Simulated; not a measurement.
# Ca5Sb2S2: from a guess to a relaxed structure, part 2 of 3

Where does this trial cell of Ca5Sb2S2 go when cell and atoms are let free?

DFT PBE, scalar-relativistic, plane waves, PAW.

### Step 3. A loose first relaxation

File input.yaml:

```yaml
crystal:
  lattice:
    - [5.41969312, 0.0, 0.0]
    - [-2.70984656, 4.69359193, 0.0]
    - [0.0, 0.0, 8.74043387]
  atoms:
    - { symbol: Ca, position: [0.33333333, 0.66666667, 0.20724412] }
    - { symbol: Ca, position: [0.33333333, 0.66666667, 0.79275588] }
    - { symbol: Ca, position: [0.66666667, 0.33333333, 0.79275588] }
    - { symbol: Ca, position: [0.66666667, 0.33333333, 0.20724412] }
    - { symbol: Ca, position: [0.0, 0.0, 0.0] }
    - { symbol: Sb, position: [0.33333333, 0.66666667, 0.5] }
    - { symbol: Sb, position: [0.66666667, 0.33333333, 0.5] }
    - { symbol: S, position: [0.33333333, 0.66666667, 0.0] }
    - { symbol: S, position: [0.66666667, 0.33333333, 0.0] }
basis:
  ecutwfc: 420
kpoints:
  mp_grid: { grid: [6, 6, 2] }
hamiltonian:
  xc: pbe
scf:
  occupations: { method: gaussian, width: 0.1 }
  lower_state_search: "off"
output:
  forces: true
  stress: true
  eigenvalues: true
relax:
  adjacent_minimum: "off"
  f_tol: 0.04
  max_steps: 70
  cell: { stress_tol: 0.4 }
```

Command:

```sh
$ dft run input.yaml --threads 1 --pin off --max-ram 2560MiB --backend cpu --events-out ev --progress --plain --runs-dir out
```

Output:

```text
Warning: RAYON_NUM_THREADS=1 ignored (pool sized by the plan → 1); use --threads N
Engine: dft, aarch64-unknown-linux-gnu
Pseudopotentials: kind: paw
Pseudopotential: Ca, paw, valence charge 10, recommended cutoff 420 eV (normal), Ca.paw
Pseudopotential: Sb, paw, valence charge 15, recommended cutoff 420 eV (normal), Sb.paw
Pseudopotential: S, paw, valence charge 6, recommended cutoff 420 eV (normal), S.paw
Functional definition: PBE
  parameter kappa = 0.804
  parameter beta = 0.06672455060314922
  exchange = pbe_x(kappa = kappa, mu = beta*pi^2/3)
  correlation = pbe_c(beta = beta)
Crystal: 9 atoms, lattice volume = 222.338 Å³
Basis set: ecut = 420 eV, 4307 PW (Γ), exchange–correlation on 80×80×120 points (8 copies of the dense FFT grid, shifted against one another)
Bands: 56, of which v1, the nominal top of the filled ones, is band 46 counted from 1 (45 counted from 0)
Symmetry: 24 space group operations
Space group: P6/mmm (ITA 191), of the structure as read, at distance tolerance 6.1e-5 Å
k-points: 14 of 72
Non-local potential: Ca, projectors of the file, l = 0: 3, l = 1: 2, l = 2: 2
Non-local potential: Sb, projectors of the file, l = 0: 2, l = 1: 2, l = 2: 2, l = 3: 2
Non-local potential: S, projectors of the file, l = 0: 2, l = 1: 2, l = 2: 2
PAW form: soft (Blöchl's): semilocal exchange-correlation on the pseudo side does not see the compensation charge
PAW one-centre angular grid: Ca, 110 points (default); XC on 64 Gauss nodes
PAW one-centre angular grid: Sb, 590 points (default); XC on 64 Gauss nodes
PAW one-centre angular grid: S, 110 points (default); XC on 64 Gauss nodes
Initial density: superposition of atomic densities (neutral atoms: chi_scale 0, normalization atom), corrected by the library's trained network
Initial wavefunctions: pseudopotential atomic-orbital guess
Functional: x = pbe(κ = 0.804, μ = 0.2195149727645171), c = pbe(β = 0.06672455060314922)
SCF iter   1: F=—  HF=-23836.056610 eV  |F-HF|=—  |Δ(HF+E_count)|=         —  Δρ=2.24e-2  dr2=1.05e1  ethr=1.77e-3  ⟨swp⟩=12.7  Hψ=4253  notcnv=0
preconditioner: auto → LDOS  [metal: Δε(μ)=0.028 eV  Ē_g=6.210 eV  σ=0.100 eV  W_gap=0.15  n_scr=42 (ndim 8)  ℏωp=14.1 eV  f_vac=0.027  D(μ)=10.27/eV (n_scr^D=98)  β→1.0]
SCF iter   2: F=—  HF=-23834.738161 eV  |F-HF|=—  |Δ(HF+E_count)|=    1.32e0  Δρ=1.45e-2  dr2=1.01e0  ethr=1.77e-3  ⟨swp⟩=3.1  Hψ=1415  notcnv=0  defer=32
SCF iter   3: F=—  HF=-23834.686477 eV  |F-HF|=—  |Δ(HF+E_count)|=   5.17e-2  Δρ=7.99e-3  dr2=3.94e-1  ethr=1.10e-3  ⟨swp⟩=2.0  Hψ=1433  notcnv=0  defer=38
SCF iter   4: F=—  HF=-23834.635572 eV  |F-HF|=—  |Δ(HF+E_count)|=   5.09e-2  Δρ=2.54e-3  dr2=2.06e-2  ethr=4.28e-4  ⟨swp⟩=2.3  Hψ=1298  notcnv=0  defer=38
SCF iter   5: F=—  HF=-23834.634203 eV  |F-HF|=—  |Δ(HF+E_count)|=   1.37e-3  Δρ=6.05e-4  dr2=1.70e-3  ethr=2.24e-5  ⟨swp⟩=2.0  Hψ=1328  notcnv=0  defer=38
SCF iter   6: F=—  HF=-23834.634447 eV  |F-HF|=—  |Δ(HF+E_count)|=   2.44e-4  Δρ=2.47e-4  dr2=1.79e-4  ethr=1.84e-6  ⟨swp⟩=2.0  Hψ=950  notcnv=0  defer=38
SCF iter   7: F=—  HF=-23834.634432 eV  |F-HF|=—  |Δ(HF+E_count)|=   1.55e-5  Δρ=5.60e-5  dr2=1.32e-5  ethr=1.94e-7  ⟨swp⟩=2.0  Hψ=1316  notcnv=0  defer=38
SCF iter   8: F=—  HF=-23834.634629 eV  |F-HF|=—  |Δ(HF+E_count)|=   1.98e-4  Δρ=2.36e-5  dr2=1.74e-6  ethr=1.43e-8  ⟨swp⟩=2.0  Hψ=1323  notcnv=0  defer=38
SCF iter   9: F=—  HF=-23834.634630 eV  |F-HF|=—  |Δ(HF+E_count)|=   3.75e-7  Δρ=7.85e-6  dr2=3.02e-7  ethr=1.90e-9  ⟨swp⟩=2.0  Hψ=1324  notcnv=0  defer=38
SCF iter  10: F=-23834.634630 eV  HF=-23834.634630 eV  |F-HF|=1.44e-8  |Δ(HF+E_count)|=   3.05e-8  Δρ=2.79e-6  dr2=3.66e-8  ethr=1.09e-10  ⟨swp⟩=13.9  Hψ=3457  notcnv=0
SCF 1 converged in 10 iterations: F = -23834.634630 eV  dr2 = 3.66e-8
relax step   1: F+E_penalty+E_count = -23834.63462987 eV  Δ(F+E_penalty+E_count) = +0.000e0 eV  max|allowed force component| = 1.666e1 eV/Å  Δτ_max = 0.0000 Å  P = +48.838 GPa  Ω = 222.338 Å³  (10 SCF iters, dr2 threshold 1.00e-7 eV, accepted)
Crystal: 9 atoms, lattice volume = 235.533 Å³
Basis set: ecut = 420 eV, 4597 PW (Γ), exchange–correlation on 80×80×120 points (8 copies of the dense FFT grid, shifted against one another)
Initial density: handed on by an earlier stage of this run
Initial wavefunctions: those handed on with the density
SCF iter   1: F=—  HF=-23848.826822 eV  |F-HF|=—  |Δ(HF+E_count)|=         —  Δρ=2.19e-2  dr2=6.19e0  ethr=3.10e-3  ⟨swp⟩=10.4  Hψ=3762  notcnv=0
preconditioner: auto → LDOS  [metal: Δε(μ)=0.017 eV  Ē_g=6.083 eV  σ=0.100 eV  W_gap=0.10  n_scr=42 (ndim 8)  ℏωp=13.7 eV  f_vac=0.032  D(μ)=5.58/eV (n_scr^D=36)  β→1.0]
SCF iter   2: F=—  HF=-23848.014491 eV  |F-HF|=—  |Δ(HF+E_count)|=   8.12e-1  Δρ=7.29e-3  dr2=1.10e-1  ethr=3.10e-3  ⟨swp⟩=3.0  Hψ=1248  notcnv=0  defer=48
SCF iter   3: F=—  HF=-23848.003784 eV  |F-HF|=—  |Δ(HF+E_count)|=   1.07e-2  Δρ=2.88e-3  dr2=3.90e-2  ethr=1.19e-4  ⟨swp⟩=2.4  Hψ=1625  notcnv=0  defer=40
SCF iter   4: F=—  HF=-23847.996834 eV  |F-HF|=—  |Δ(HF+E_count)|=   6.95e-3  Δρ=5.55e-4  dr2=1.18e-3  ethr=4.24e-5  ⟨swp⟩=2.1  Hψ=1045  notcnv=0  defer=40
SCF iter   5: F=—  HF=-23847.997186 eV  |F-HF|=—  |Δ(HF+E_count)|=   3.52e-4  Δρ=2.20e-4  dr2=1.39e-4  ethr=1.28e-6  ⟨swp⟩=2.1  Hψ=1269  notcnv=0  defer=38
SCF iter   6: F=—  HF=-23847.997132 eV  |F-HF|=—  |Δ(HF+E_count)|=   5.41e-5  Δρ=7.68e-5  dr2=2.58e-5  ethr=1.51e-7  ⟨swp⟩=2.0  Hψ=1350  notcnv=0  defer=38
SCF iter   7: F=—  HF=-23847.997131 eV  |F-HF|=—  |Δ(HF+E_count)|=   1.23e-6  Δρ=1.76e-5  dr2=1.29e-6  ethr=2.81e-8  ⟨swp⟩=2.0  Hψ=1147  notcnv=0  defer=38
SCF iter   8: F=-23847.997131 eV  HF=-23847.997131 eV  |F-HF|=1.04e-7  |Δ(HF+E_count)|=   6.86e-8  Δρ=7.04e-6  dr2=1.79e-7  ethr=9.78e-10  ⟨swp⟩=13.0  Hψ=3524  notcnv=0
SCF 2 converged in 8 iterations: F = -23847.997131 eV  dr2 = 1.79e-7
relax step   2: F+E_penalty+E_count = -23847.99713064 eV  Δ(F+E_penalty+E_count) = -1.336e1 eV  max|allowed force component| = 6.610e0 eV/Å  Δτ_max = 0.1235 Å  P = +32.946 GPa  Ω = 235.533 Å³  energy of the carried Pulay correction = -1.393e-3 eV  (8 SCF iters, dr2 threshold 9.00e-7 eV, accepted)
Crystal: 9 atoms, lattice volume = 248.175 Å³
Basis set: ecut = 420 eV, 4815 PW (Γ), exchange–correlation on 80×80×120 points (8 copies of the dense FFT grid, shifted against one another)
iter 1 solved again at ethr=7.06e-4 eV; its pass at ethr=3.10e-3 eV (dr2=6.50e-1 eV) is discarded
SCF iter   1: F=—  HF=-23853.929146 eV  |F-HF|=—  |Δ(HF+E_count)|=         —  Δρ=9.02e-3  dr2=6.53e-1  ethr=7.06e-4  ⟨swp⟩=1.1  Hψ=4457  notcnv=0
preconditioner: auto → LDOS  [metal: Δε(μ)=0.043 eV  Ē_g=5.993 eV  σ=0.100 eV  W_gap=0.24  n_scr=42 (ndim 8)  ℏωp=13.3 eV  f_vac=0.031  D(μ)=3.50/eV (n_scr^D=22)  β→1.0]
SCF iter   2: F=—  HF=-23853.841563 eV  |F-HF|=—  |Δ(HF+E_count)|=   8.76e-2  Δρ=6.10e-3  dr2=2.08e-1  ethr=7.06e-4  ⟨swp⟩=4.1  Hψ=1565  notcnv=0
SCF iter   3: F=—  HF=-23853.790752 eV  |F-HF|=—  |Δ(HF+E_count)|=   5.08e-2  Δρ=1.42e-3  dr2=1.31e-2  ethr=2.26e-4  ⟨swp⟩=2.4  Hψ=1258  notcnv=0  defer=42
SCF iter   4: F=—  HF=-23853.788080 eV  |F-HF|=—  |Δ(HF+E_count)|=   2.67e-3  Δρ=2.56e-4  dr2=3.56e-4  ethr=1.43e-5  ⟨swp⟩=2.0  Hψ=968  notcnv=0  defer=42
SCF iter   5: F=—  HF=-23853.788219 eV  |F-HF|=—  |Δ(HF+E_count)|=   1.40e-4  Δρ=9.23e-5  dr2=2.84e-5  ethr=3.87e-7  ⟨swp⟩=2.0  Hψ=1171  notcnv=0  defer=42
SCF iter   6: F=—  HF=-23853.788221 eV  |F-HF|=—  |Δ(HF+E_count)|=   2.18e-6  Δρ=3.39e-5  dr2=3.78e-6  ethr=3.08e-8  ⟨swp⟩=2.0  Hψ=1144  notcnv=0  defer=42
SCF iter   7: F=-23853.788221 eV  HF=-23853.788221 eV  |F-HF|=2.00e-7  |Δ(HF+E_count)|=   1.67e-7  Δρ=8.03e-6  dr2=2.13e-7  ethr=9.78e-10  ⟨swp⟩=12.0  Hψ=3487  notcnv=0
SCF 3 converged in 7 iterations: F = -23853.788221 eV  dr2 = 2.13e-7
relax step   3: F+E_penalty+E_count = -23853.78822138 eV  Δ(F+E_penalty+E_count) = -5.791e0 eV  max|allowed force component| = 3.122e0 eV/Å  Δτ_max = 0.0391 Å  P = +22.103 GPa  Ω = 248.175 Å³  energy of the carried Pulay correction = -2.654e-3 eV  (7 SCF iters, dr2 threshold 9.00e-7 eV, accepted)
[... from here on, the SCF cycles and remarks between the steps are left out ...]
relax step   4: F+E_penalty+E_count = -23857.23556541 eV  Δ(F+E_penalty+E_count) = -3.447e0 eV  max|allowed force component| = 1.255e0 eV/Å  Δτ_max = 0.0256 Å  P = +14.005 GPa  Ω = 263.165 Å³  energy of the carried Pulay correction = -4.066e-3 eV  (7 SCF iters, dr2 threshold 9.00e-7 eV, accepted)
relax step   5: F+E_penalty+E_count = -23859.21930284 eV  Δ(F+E_penalty+E_count) = -1.984e0 eV  max|allowed force component| = 3.988e-1 eV/Å  Δτ_max = 0.0105 Å  P = +7.732 GPa  Ω = 281.103 Å³  energy of the carried Pulay correction = -5.645e-3 eV  (7 SCF iters, dr2 threshold 9.00e-7 eV, accepted)
relax step   6: F+E_penalty+E_count = -23860.19999491 eV  Δ(F+E_penalty+E_count) = -9.807e-1 eV  max|allowed force component| = 4.367e-2 eV/Å  Δτ_max = 0.0013 Å  P = +2.654 GPa  Ω = 305.610 Å³  energy of the carried Pulay correction = -7.633e-3 eV  (7 SCF iters, dr2 threshold 9.00e-7 eV, accepted)
relax step   7: F+E_penalty+E_count = -23860.36146225 eV  Δ(F+E_penalty+E_count) = -1.615e-1 eV  max|allowed force component| = 3.769e-2 eV/Å  Δτ_max = 0.0051 Å  P = +0.319 GPa  Ω = 321.578 Å³  energy of the carried Pulay correction = -8.834e-3 eV  (7 SCF iters, dr2 threshold 9.00e-7 eV, accepted)
relax step   8: F+E_penalty+E_count = -23860.36446109 eV  Δ(F+E_penalty+E_count) = -2.999e-3 eV  max|allowed force component| = 2.447e-2 eV/Å  Δτ_max = 0.0026 Å  P = +0.005 GPa  Ω = 323.964 Å³  energy of the carried Pulay correction = -9.008e-3 eV  (5 SCF iters, dr2 threshold 9.00e-7 eV, accepted)
relax step   9: F+E_penalty+E_count = -23860.66186562 eV  Δ(F+E_penalty+E_count) = -2.974e-1 eV  max|allowed force component| = 4.634e-2 eV/Å  Δτ_max = 0.0000 Å  P = +1.298 GPa  Ω = 323.964 Å³  stress off target by 3.07e0 GPa  SCF on the basis re-selected at this cell (its energy is not comparable with the rows above)  (7 SCF iters)
relax step  10: F+E_penalty+E_count = -23860.72945286 eV  Δ(F+E_penalty+E_count) = -6.759e-2 eV  max|allowed force component| = 1.280e-2 eV/Å  Δτ_max = 0.0121 Å  P = +0.368 GPa  Ω = 332.571 Å³  energy of the carried Pulay correction = -5.344e-4 eV  (7 SCF iters, dr2 threshold 9.00e-7 eV, accepted)
relax step  11: F+E_penalty+E_count = -23860.73575967 eV  Δ(F+E_penalty+E_count) = -6.307e-3 eV  max|allowed force component| = 4.390e-3 eV/Å  Δτ_max = 0.0072 Å  P = -0.059 GPa  Ω = 336.938 Å³  energy of the carried Pulay correction = -8.298e-4 eV  (6 SCF iters, dr2 threshold 9.00e-7 eV, accepted)
Basis set: ecut = 420 eV, 6591 PW (Γ), exchange–correlation on 80×80×160 points (8 copies of the dense FFT grid, shifted against one another)
iter 1 solved again at ethr=1.32e-6 eV; its pass at ethr=3.10e-3 eV (dr2=1.22e-3 eV) is discarded
SCF iter   1: F=—  HF=-23860.736421 eV  |F-HF|=—  |Δ(HF+E_count)|=         —  Δρ=3.44e-5  dr2=7.68e-7  ethr=1.32e-6  ⟨swp⟩=3.2  Hψ=6029  notcnv=0
eigensolver tolerance schedule: the retry pair's looser diagonalisation over-reported the residual by 1585.33 of it (diagonalisation noise at 2.10 of the residual, at the tolerance the schedule requests for it); recorded, not acted on — ethr = c·dr2/N_el stays at c = 1.0e-1
preconditioner: auto → LDOS  [metal: Δε(μ)=0.046 eV  Ē_g=4.210 eV  σ=0.100 eV  W_gap=0.24  n_scr=54 (ndim 8)  ℏωp=10.7 eV  f_vac=0.050  D(μ)=2.56/eV (n_scr^D=4)  β→1.0]
SCF iter   2: F=—  HF=-23860.736493 eV  |F-HF|=—  |Δ(HF+E_count)|=   7.21e-5  Δρ=6.51e-6  dr2=1.34e-7  ethr=8.35e-10  ⟨swp⟩=3.1  Hψ=1792  notcnv=0
SCF iter   3: F=—  HF=-23860.736493 eV  |F-HF|=—  |Δ(HF+E_count)|=  8.15e-10  Δρ=3.07e-6  dr2=6.29e-8  ethr=1.46e-10  ⟨swp⟩=2.4  Hψ=1439  notcnv=0
SCF iter   4: F=-23860.736493 eV  HF=-23860.736493 eV  |F-HF|=7.13e-10  |Δ(HF+E_count)|=   1.41e-8  Δρ=1.08e-6  dr2=4.36e-9  ethr=6.26e-12  ⟨swp⟩=6.6  Hψ=3380  notcnv=0
SCF 12 converged in 4 iterations: F = -23860.736493 eV  dr2 = 4.36e-9
relax step  12: F+E_penalty+E_count = -23860.73649273 eV  Δ(F+E_penalty+E_count) = -7.331e-4 eV  max|allowed force component| = 4.376e-3 eV/Å  Δτ_max = 0.0000 Å  P = -0.062 GPa  Ω = 336.938 Å³  stress off target by 1.61e-1 GPa  SCF on the basis re-selected at this cell (its energy is not comparable with the rows above)  (4 SCF iters)
basis re-selected at this cell: Δ(F+E_penalty+E_count) = -7.331e-4 eV, ΔP = -0.003 GPa vs the last step (what re-selecting the basis moved, of the pressure what is left beyond the Pulay correction that the steps carried, after the strain that the cell walked since its last selection, with what the two solves' SCF thresholds leave and, on support functions, any second-order correction that the steps lacked; it is no measure of the basis error at this ecutwfc). The dense FFT grid was sized anew with the basis: this SCF ran on 40×40×80 points, the steps before it on 40×40×75, so part of this shift can come from that change (see relax.cell in the input reference). This SCF's stress stands 1.61e-1 GPa from its target on what of the cell is left free (relax.cell.stress_tol is 4.00e-1 GPa) and its largest allowed force component is 4.38e-3 eV/Å (relax.f_tol is 4.00e-2 eV/Å): within both
SCF converged after 4 iterations
Free energy (F): -23860.736493 eV
Harris-Foulkes:  -23860.736493 eV  (|F-HF|=7.13e-10)
Internal energy: -23860.723667 eV  (E = F + TS)
E sigma→0 (E₀):  -23860.730080 eV
Entropy (-TS):   -0.012826 eV (-1.425 meV/atom)
Fermi energy:    5.112421 eV
--- Per-component energies (eV) ---
  E_band       = -1345.100071
  E_kinetic    = 2010.823824
  E_local      = -8971.880369  (includes V_loc(G=0)·N_el)
  E_nonlocal   = 1099.090217
  E_hartree    = 3527.020057
  E_xc         = -1152.841290
  E_vxc        = -1217.150216  (∫ρ·V_xc dr)
  E_paw        = -14642.005077  (= ΣΔE_a)
  E_vpaw       = -1320.025654  (= ΣTr[D̂ρ^β])
  E_aug_tail   = -0.000030  (compensation charges beyond the density's cutoff)
  E_ewald      = -5730.930999
  E_smearing   = -0.012826  (= −TS)
  E_closure    = 0.000000  (closes the sum)
  Σ components = -23860.736493   (vs F -23860.736493, Δ=0.00e0)
--- Forces (eV/Å), atoms counted from 1 ---
  atom   1  Ca     0.00000000     0.00000000     0.00437569
  atom   2  Ca    -0.00000000     0.00000000    -0.00437569
  atom   3  Ca     0.00000000    -0.00000000    -0.00437569
  atom   4  Ca    -0.00000000    -0.00000000     0.00437569
  atom   5  Ca     0.00000000    -0.00000000     0.00000000
  atom   6  Sb     0.00000000     0.00000000     0.00000000
  atom   7  Sb     0.00000000    -0.00000000     0.00000000
  atom   8  S      0.00000000    -0.00000000     0.00000000
  atom   9  S     -0.00000000     0.00000000     0.00000000
  max |Σ_I F_I| component: 2.31e-17 eV/Å
--- Stress (GPa, compression-positive) ---
       -0.012825      -0.000000       0.000000
        0.000000      -0.012825       0.000000
        0.000000       0.000000      -0.160565
  P = ⅓ Tr σ = -0.0621 GPa (-0.621 kbar)
--- Band table (eV; the first three rows and the last of 14) ---
  k-point 0: bands = ["-37.0996", "-36.7374", "-36.7372", "-36.6925", "-36.6923", "-23.7928", "-23.7928", "-23.7681", "-23.7681", "-23.6216", "-23.6216", "-23.6080", "-23.6080", "-23.5903", "-23.5620", "-18.1278", "-18.0124", "-18.0124", "-17.9469", "-17.9469", "-17.9464", "-17.9464", "-17.7446", "-17.7446", "-17.7444", "-17.7444", "-17.6186", "-17.6039", "-17.5622", "-17.5512", "-7.2004", "-6.2132", "-4.7263", "-2.1707", "0.9970", "1.7645", "1.7645", "2.5070", "2.5609", "2.7863", "2.7863", "3.2621", "3.5445", "3.5445", "4.4217", "4.9205", "5.4822", "5.4822", "6.1244", "6.1244", "6.6500", "6.6500", "6.7676", "6.7676", "7.1144", "7.1144"]
  k-point 1: bands = ["-37.0996", "-36.7374", "-36.7373", "-36.6924", "-36.6923", "-23.7928", "-23.7928", "-23.7681", "-23.7681", "-23.6216", "-23.6216", "-23.6080", "-23.6080", "-23.5903", "-23.5620", "-18.1278", "-18.0124", "-18.0124", "-17.9467", "-17.9467", "-17.9465", "-17.9465", "-17.7447", "-17.7447", "-17.7443", "-17.7443", "-17.6200", "-17.6025", "-17.5641", "-17.5493", "-7.1985", "-6.2124", "-4.7346", "-2.1799", "1.3296", "1.7671", "1.7671", "1.8516", "2.6899", "2.7800", "2.7800", "3.5447", "3.5447", "3.9010", "4.0010", "4.6472", "5.4609", "5.4609", "6.3036", "6.3036", "6.6469", "6.6469", "6.7144", "6.7144", "6.7602", "6.7602"]
  k-point 2: bands = ["-37.0995", "-36.7348", "-36.7346", "-36.6951", "-36.6949", "-23.7957", "-23.7934", "-23.7681", "-23.7651", "-23.6218", "-23.6209", "-23.6087", "-23.6078", "-23.5883", "-23.5634", "-18.1279", "-18.0136", "-18.0132", "-17.9507", "-17.9504", "-17.9366", "-17.9365", "-17.7549", "-17.7547", "-17.7401", "-17.7401", "-17.6149", "-17.6009", "-17.5655", "-17.5543", "-7.1444", "-6.2820", "-4.6219", "-2.4179", "1.0929", "1.7149", "1.8488", "2.4716", "2.5936", "2.6488", "2.9784", "3.0954", "3.6696", "3.7930", "4.5262", "4.6473", "5.4536", "5.8085", "5.9377", "6.1412", "6.5781", "6.6081", "6.6102", "6.6841", "6.7771", "6.9780"]
  k-point 13: bands = ["-37.0995", "-36.7150", "-36.7150", "-36.7149", "-36.7149", "-23.8071", "-23.7816", "-23.7816", "-23.7536", "-23.6229", "-23.6148", "-23.6148", "-23.6067", "-23.5749", "-23.5749", "-18.1289", "-18.0146", "-18.0146", "-17.9716", "-17.9698", "-17.8465", "-17.8465", "-17.8459", "-17.8459", "-17.7197", "-17.7196", "-17.5913", "-17.5913", "-17.5761", "-17.5761", "-6.7300", "-6.7300", "-3.7303", "-3.7303", "1.1255", "1.9419", "1.9897", "1.9897", "2.7245", "2.7245", "3.0532", "3.0532", "4.5635", "4.6831", "4.6831", "4.8761", "5.0665", "5.6552", "5.6552", "5.8911", "5.8911", "6.2675", "6.4114", "7.0210", "7.0210", "7.1625"]
--- Relaxed structure (10 steps of the walk, 10 accepted, 2 SCFs on fresh bases) ---
  F+E_penalty+E_count = -23860.73649273 eV   max|allowed force component| = 4.376e-3 eV/Å   (the final SCF, on the basis selected at the relaxed cell)
  cell:  # Å, volume = 336.9378 Å³
    - [5.841975632195649, 0.0, 0.0]
    - [-2.9209878160978247, 5.059299305771089, 0.0]
    - [0.0, 0.0, 11.399861393305198]
  atoms:
    - { symbol: Ca, position: [0.3333333333333333, 0.6666666666666666, 0.22673548814242978] }
    - { symbol: Ca, position: [0.3333333333333333, 0.6666666666666666, 0.77326451185757] }
    - { symbol: Ca, position: [0.6666666666666666, 0.3333333333333333, 0.77326451185757] }
    - { symbol: Ca, position: [0.6666666666666666, 0.3333333333333333, 0.22673548814242978] }
    - { symbol: Ca, position: [5.870691198587748e-36, -7.836197247179229e-36, -3.307851573842613e-20] }
    - { symbol: Sb, position: [0.3333333333333333, 0.6666666666666666, 0.49999999999999994] }
    - { symbol: Sb, position: [0.6666666666666666, 0.3333333333333333, 0.49999999999999994] }
    - { symbol: S, position: [0.3333333333333333, 0.6666666666666666, -3.307851573842613e-20] }
    - { symbol: S, position: [0.6666666666666666, 0.3333333333333333, -3.307851573842613e-20] }
```

Run time: 2.2 min. Hardware: 1 thread of Arm Neoverse V2, shared host; peak memory 0.62 GiB.

Step by step:

| step | E - E(step 1) (eV/cell) | largest force component (eV/Å) | pressure (GPa) | volume (Å³) |
| --- | --- | --- | --- | --- |
| 1 | 0.0000 | 16.6622 | 48.84 | 222.34 |
| 2 | -13.3625 | 6.6101 | 32.95 | 235.53 |
| 3 | -19.1536 | 3.1224 | 22.10 | 248.18 |
| 4 | -22.6009 | 1.2548 | 14.01 | 263.16 |
| 5 | -24.5847 | 0.3988 | 7.73 | 281.10 |
| 6 | -25.5654 | 0.0437 | 2.65 | 305.61 |
| 7 | -25.7268 | 0.0377 | 0.32 | 321.58 |
| 8 | -25.7298 | 0.0245 | 0.00 | 323.96 |
| 9 | -26.0272 | 0.0463 | 1.30 | 323.96 |
| 10 | -26.0948 | 0.0128 | 0.37 | 332.57 |
| 11 | -26.1011 | 0.0044 | -0.06 | 336.94 |
| 12 | -26.1019 | 0.0044 | -0.06 | 336.94 |

Step 1 is the start. Steps 9, 12 each repeat the geometry before them on a plane-wave basis chosen anew, so the energy can jump there without any move.

|  | before | after | change |
| --- | --- | --- | --- |
| a (Å) | 5.420 | 5.842 | +7.8 % |
| b (Å) | 5.420 | 5.842 | +7.8 % |
| c (Å) | 8.740 | 11.400 | +30.4 % |
| volume (Å³/atom) | 24.70 | 37.44 | +51.5 % |
| shortest distance (Å) | 1.811 | 2.585 | +42.7 % |
| space group (0.01 Å) | P6/mmm | P6/mmm | same |

The run keeps the 24 symmetry operations of the start, so it could not have lowered the symmetry.

(Part 2 of 3 ends here.)
